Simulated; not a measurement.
# GdCo2Ge2: the cost of one run

Computed with an electronic-structure code (DFT PBE+U (U_eff = 6 eV on Gd 4f), scalar-relativistic, plane waves, PAW, unless a step's input says otherwise).

**1. The system as given**

The structure is tetragonal, space group I4/mmm (No. 139). The conventional cell has a = 3.971 Å, b = 3.971 Å, c = 10.209 Å, α = 90.00°, β = 90.00°, γ = 90.00°. Gd (site symmetry 4/mmm) is surrounded by 8 Ge at 3.10 Å and 8 Co at 3.23 Å. Around Co (site symmetry -4m2) lie 4 Ge at 2.34 Å. Around Ge (site symmetry 4mm) lie 4 Co at 2.34 Å and 1 Ge at 2.64 Å.

Structure file:

```cif
data_structure
_symmetry_space_group_name_H-M 'P 1'
_symmetry_Int_Tables_number 1
_cell_length_a 5.8261
_cell_length_b 5.8261
_cell_length_c 5.8261
_cell_angle_alpha 140.147
_cell_angle_beta 140.147
_cell_angle_gamma 57.630
_cell_volume 80.50
loop_
_atom_site_label
_atom_site_type_symbol
_atom_site_fract_x
_atom_site_fract_y
_atom_site_fract_z
_atom_site_occupancy
Gd1 Gd 0.00000 0.00000 0.00000 1
Co1 Co 0.25000 0.75000 0.50000 1
Co2 Co 0.75000 0.25000 0.50000 1
Ge1 Ge 0.37073 0.37073 0.00000 1
Ge2 Ge 0.62927 0.62927 0.00000 1
```

This cell comes from an earlier session at PBE+U (U_eff = 6 eV on Gd 4f): 16.100 Å³/atom at 0.00 GPa, on a 6×6×6 mesh.

**2. Coarse mesh, to find the state of the open shells**

input.yaml reads:

```yaml
crystal:
  lattice:
    - [-1.9855897219, 1.9855897219, 5.1046915166]
    - [1.9855897219, -1.9855897219, 5.1046915166]
    - [1.9855897219, 1.9855897219, -5.1046915166]
  atoms:
    - { symbol: Gd, position: [0.0, 0.0, 0.0], spin: 7.0 }
    - { symbol: Co, position: [0.25, 0.75, 0.5], spin: -1.5 }
    - { symbol: Co, position: [0.75, 0.25, 0.5], spin: -1.5 }
    - { symbol: Ge, position: [0.3707276739, 0.3707276739, 0.0] }
    - { symbol: Ge, position: [0.6292723261, 0.6292723261, 0.0] }
basis:
  ecutwfc: 300
  ecutrho_ratio: 4
kpoints:
  mp_grid: { grid: [5, 5, 5] }
hamiltonian:
  xc: pbe
  hubbard: { sites: [{ species: Gd, l: f, u_eff: 6.0 }] }
scf:
  occupations: { method: gaussian, width: 0.05 }
output:
  forces: true
  stress: true
  eigenvalues: true
  populations: true
  hubbard: { sites: [{ species: Gd, l: f }] }
magnetization:
  spin_polarized: true
```

Run with:

```console
dft run input.yaml --threads 2 --pin off --max-ram 5120MiB --backend cpu --events-out ev --progress --plain --runs-dir out
```

What time and memory should one allow on 2 threads of Intel Xeon at 2.70GHz, shared host?

About 17 s, with a peak of 0.51 GiB.
